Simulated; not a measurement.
# C2H8N2Si: geometry optimisation in Python

What geometry does C2H8N2Si take? A script is to give a geometry optimisation; the system is C2H8N2Si. SMILES: C[SiH](N)C=N.

Computed with the Python package of the program. Level of theory: PBE/6-31G*.

## (1) The system

Bond lengths: C1–Si2 1.864 Å, Si2–N3 1.720 Å, Si2–C4 1.962 Å, C4–N5 1.248 Å, C1–H6 1.138 Å, C1–H7 1.048 Å, C1–H8 1.073 Å, Si2–H9 1.470 Å, N3–H10 0.991 Å, N3–H11 0.998 Å, C4–H12 1.110 Å, N5–H13 1.012 Å. Angles (14 of 19 angles, heavy atoms first): C1–Si2–N3 109.4°, C1–Si2–C4 111.2°, N3–Si2–C4 109.1°, Si2–C4–N5 120.2°, C1–Si2–H9 110.9°, N3–Si2–H9 104.9°, C4–Si2–H9 111.0°, Si2–C1–H6 107.8°, Si2–C1–H7 113.2°, Si2–C1–H8 108.6°, Si2–N3–H10 108.0°, Si2–N3–H11 109.0°, Si2–C4–H12 113.7°, N5–C4–H12 126.1°.

The script holds or builds the structure itself.

## (2) The code

Input file opt.py:

```python
import itertools

import dft as az
from ase.data import atomic_numbers, covalent_radii
import numpy as np
import pandas as pd

BASIS = "6-31G*"
FUNCTIONAL = "pbe"


def main() -> None:
    geometry_ang = [
        ("C", (-0.7597, -0.4814, 1.5395)),
        ("Si", (-0.3944, 0.2323, -0.1438)),
        ("N", (-0.3024, -1.0401, -1.2971)),
        ("C", (1.2994, 1.2224, -0.1435)),
        ("N", (2.2971, 0.7599, -0.7339)),
        ("H", (-0.934, 0.3869, 2.2542)),
        ("H", (0.0073, -1.0962, 1.9028)),
        ("H", (-1.7019, -0.9921, 1.4972)),
        ("H", (-1.5026, 1.0819, -0.6042)),
        ("H", (-0.1333, -0.6363, -2.1857)),
        ("H", (-1.1696, -1.5334, -1.3074)),
        ("H", (1.246, 2.1959, 0.3862)),
        ("H", (2.0686, -0.1344, -1.1495)),
    ]
    system = az.Crystal.molecule()
    for symbol, xyz in geometry_ang:
        system = system.atom(symbol, xyz)

    model = system.calculation()
    model = model.basis(gaussian=BASIS).functional(FUNCTIONAL)
    symbols = [site.symbol for site in system.cartesian_sites]
    start = np.array([site.position_ang for site in system.cartesian_sites], dtype=float)
    summary = model.relax(force_tolerance=0.005).run(threads=1).report
    end = np.array(summary["positions_ang"])

    print("reference energy %16.6f eV" % summary["reference_energy_ev"])
    print("total energy     %16.6f eV" % summary["free_energy_ev"])
    print("occupied orbitals outside the frozen core (up, down):", summary["n_occupied"], " frozen:", summary["n_frozen"], " virtual:", summary["n_virtual"])

    radius = [covalent_radii[atomic_numbers[s]] for s in symbols]
    span = lambda where, i, j: np.linalg.norm(where[i] - where[j])
    bonded = [(i, j) for i, j in itertools.combinations(range(len(symbols)), 2) if min(span(start, i, j), span(end, i, j)) < 1.2 * (radius[i] + radius[j])]
    print("pair        before    after (A)")
    for i, j in bonded:
        print(f"{symbols[i]}{i}-{symbols[j]}{j}".ljust(10), f"{span(start, i, j):8.4f} {span(end, i, j):8.4f}")
    for first, second in list(itertools.combinations(bonded, 2)):
        shared = set(first) & set(second)
        if shared and symbols[(j := shared.pop())] != "H":
            i, k = sorted((set(first) | set(second)) - {j})
            u, v = end[i] - end[j], end[k] - end[j]
            angle = np.degrees(np.arccos(np.clip(u @ v / np.linalg.norm(u) / np.linalg.norm(v), -1, 1)))
            print(f"final angle {symbols[i]}{i}-{symbols[j]}{j}-{symbols[k]}{k}: {angle:.2f} deg")

    charges = summary["charge_distribution"]
    table = pd.DataFrame({"atom": symbols, "mulliken": charges["mulliken_charges_e"], "lowdin": charges["lowdin_charges_e"]})
    print(table.round(3).to_string())
    print("dipole (e A):", np.round(charges["dipole_moment_e_ang"], 4) + 0.0)
    with open("c2h8n2si_opt.xyz", "w") as handle:
        handle.write(f"{len(symbols)}\nrelaxed C2H8N2Si\n")
        handle.writelines(f"{s:2s} {x:11.6f} {y:11.6f} {z:11.6f}\n" for s, (x, y, z) in zip(symbols, end))


if __name__ == "__main__":
    main()
```

## (3) The calls as engine input

The engine receives this input:

```yaml
crystal:
  periodic: [false, false, false]
  atoms:
    - { symbol: C, position_ang: [-0.7597, -0.4814, 1.5395] }
    - { symbol: Si, position_ang: [-0.3944, 0.2323, -0.1438] }
    - { symbol: "N", position_ang: [-0.3024, -1.0401, -1.2971] }
    - { symbol: C, position_ang: [1.2994, 1.2224, -0.1435] }
    - { symbol: "N", position_ang: [2.2971, 0.7599, -0.7339] }
    - { symbol: H, position_ang: [-0.934, 0.3869, 2.2542] }
    - { symbol: H, position_ang: [0.0073, -1.0962, 1.9028] }
    - { symbol: H, position_ang: [-1.7019, -0.9921, 1.4972] }
    - { symbol: H, position_ang: [-1.5026, 1.0819, -0.6042] }
    - { symbol: H, position_ang: [-0.1333, -0.6363, -2.1857] }
    - { symbol: H, position_ang: [-1.1696, -1.5334, -1.3074] }
    - { symbol: H, position_ang: [1.246, 2.1959, 0.3862] }
    - { symbol: H, position_ang: [2.0686, -0.1344, -1.1495] }
basis:
  gaussian:
    orbitals: "6-31G*"
hamiltonian:
  xc: pbe
relax:
  f_tol: 0.005
```

## (4) Running it

Run with:

```console
$ python opt.py
```

Output:

```text
reference energy    -13050.878546 eV
total energy        -13050.878546 eV
occupied orbitals outside the frozen core (up, down): [24, 24]  frozen: 0  virtual: [71, 71]
pair        before    after (A)
C0-Si1       1.8645   1.8896
C0-H5        1.1380   1.1034
C0-H6        1.0480   1.1032
C0-H7        1.0725   1.1036
Si1-N2       1.7198   1.7566
Si1-C3       1.9620   1.9105
Si1-H8       1.4703   1.5111
N2-H9        0.9906   1.0218
N2-H10       0.9977   1.0212
C3-N4        1.2482   1.2907
C3-H11       1.1096   1.1087
N4-H12       1.0123   1.0430
final angle Si1-C0-H5: 110.50 deg
final angle Si1-C0-H6: 110.81 deg
final angle Si1-C0-H7: 111.58 deg
final angle C0-Si1-N2: 108.51 deg
final angle C0-Si1-C3: 112.02 deg
final angle C0-Si1-H8: 109.24 deg
final angle H5-C0-H6: 107.79 deg
final angle H5-C0-H7: 107.59 deg
final angle H6-C0-H7: 108.43 deg
final angle N2-Si1-C3: 103.91 deg
final angle N2-Si1-H8: 114.85 deg
final angle Si1-N2-H9: 117.96 deg
final angle Si1-N2-H10: 117.12 deg
final angle C3-Si1-H8: 108.30 deg
final angle Si1-C3-N4: 123.72 deg
final angle Si1-C3-H11: 120.47 deg
final angle H9-N2-H10: 109.27 deg
final angle N4-C3-H11: 115.82 deg
final angle C3-N4-H12: 107.92 deg
   atom  mulliken  lowdin
0     C    -0.702  -0.512
1    Si     0.566   0.273
2     N    -0.856  -0.515
3     C    -0.121  -0.251
4     N    -0.485  -0.193
5     H     0.191   0.156
6     H     0.192   0.155
7     H     0.184   0.150
8     H    -0.077  -0.085
9     H     0.331   0.243
10    H     0.327   0.240
11    H     0.149   0.128
12    H     0.301   0.212
dipole (e A): [-0.5854 -0.3324  0.0018]
```

Wall time 53 s (1 thread of Arm Neoverse V2, shared host); peak memory 0.25 GiB.

c2h8n2si_opt.xyz, as written:

```xyz
13
relaxed C2H8N2Si
C    -0.844082   -0.448467    1.523043
Si   -0.452948    0.332477   -0.152552
N    -0.246671   -0.952652   -1.332154
C     1.234757    1.227830   -0.149036
N     2.292871    0.764395   -0.724927
H    -0.852166    0.319736    2.315036
H    -0.083775   -1.201346    1.791575
H    -1.833712   -0.936905    1.522044
H    -1.524615    1.341628   -0.493915
H    -0.319658   -0.710516   -2.322183
H    -0.746981   -1.826282   -1.161092
H     1.352950    2.202646    0.365830
H     2.044529   -0.147145   -1.166870
```

Lines on the test bed's own set-up are left out of the output.

## (5) The run's own record

From the engine's report, whether the script printed it or not:

| item | value |
| --- | --- |
| SCF cycles in all | 139 |
| orbitals | 95 |
| total energy (eV) | -13050.87855 |

## (6) The relaxation, step by step

Relaxation path:

| step | energy from step 1 (eV) | largest force component (eV/Å) |
| --- | --- | --- |
| 1 | 0.0000 | 3.8280 |
| 2 | -0.4515 | 1.1735 |
| 3 | -0.4553 | 1.2947 |
| 4 | -0.5405 | 0.5267 |
| 5 | -0.5332 | 0.5117 |
| 6 | -0.5606 | 0.1578 |
| 7 | -0.5632 | 0.1237 |
| 8 | -0.5645 | 0.1197 |
| 9 | -0.5656 | 0.0810 |
| 10 | -0.5664 | 0.0472 |
| 11 | -0.5665 | 0.0193 |
| 12 | -0.5667 | 0.0084 |
| 13 | -0.5667 | 0.0072 |
| 14 | -0.5667 | 0.0043 |
| 15 | -0.5667 | 0.0035 |

Step 1 is the start. Step 5 was tried and not accepted.

Before: Bond lengths: C1–Si2 1.864 Å, Si2–N3 1.720 Å, Si2–C4 1.962 Å, C4–N5 1.248 Å, C1–H6 1.138 Å, C1–H7 1.048 Å, C1–H8 1.073 Å, Si2–H9 1.470 Å, N3–H10 0.991 Å, N3–H11 0.998 Å, C4–H12 1.110 Å, N5–H13 1.012 Å. Angles (14 of 19 angles, heavy atoms first): C1–Si2–N3 109.4°, C1–Si2–C4 111.2°, N3–Si2–C4 109.1°, Si2–C4–N5 120.2°, C1–Si2–H9 110.9°, N3–Si2–H9 104.9°, C4–Si2–H9 111.0°, Si2–C1–H6 107.8°, Si2–C1–H7 113.2°, Si2–C1–H8 108.6°, Si2–N3–H10 108.0°, Si2–N3–H11 109.0°, Si2–C4–H12 113.7°, N5–C4–H12 126.1°.

After: Bond lengths: C1–Si2 1.890 Å, Si2–N3 1.757 Å, Si2–C4 1.911 Å, C4–N5 1.291 Å, C1–H6 1.103 Å, C1–H7 1.103 Å, C1–H8 1.104 Å, Si2–H9 1.511 Å, N3–H10 1.022 Å, N3–H11 1.021 Å, C4–H12 1.109 Å, N5–H13 1.043 Å. Angles (14 of 19 angles, heavy atoms first): C1–Si2–N3 108.5°, C1–Si2–C4 112.0°, N3–Si2–C4 103.9°, Si2–C4–N5 123.7°, C1–Si2–H9 109.2°, N3–Si2–H9 114.8°, C4–Si2–H9 108.3°, Si2–C1–H6 110.5°, Si2–C1–H7 110.8°, Si2–C1–H8 111.6°, Si2–N3–H10 118.0°, Si2–N3–H11 117.1°, Si2–C4–H12 120.5°, N5–C4–H12 115.8°.

## (7) What came out

| quantity | value |
| --- | --- |
| total energy | -13050.8785 eV |
| dipole moment | 3.23 D |
| moves of the relaxation | 13 |
| energy gained | 0.567 eV |
| last largest force component | 0.0035 eV/Å |

What this shows: After 13 moves the largest shift is 0.535 Å, of atom 11 (H). Caveats:
- The end point is the stationary point reached from this start; no frequency run checks that it is a minimum, and the basis set is modest.
- The Löwdin charges here are taken after orthogonalising the functions within each atom; they differ from plain Löwdin charges, and their signs can be unphysical.
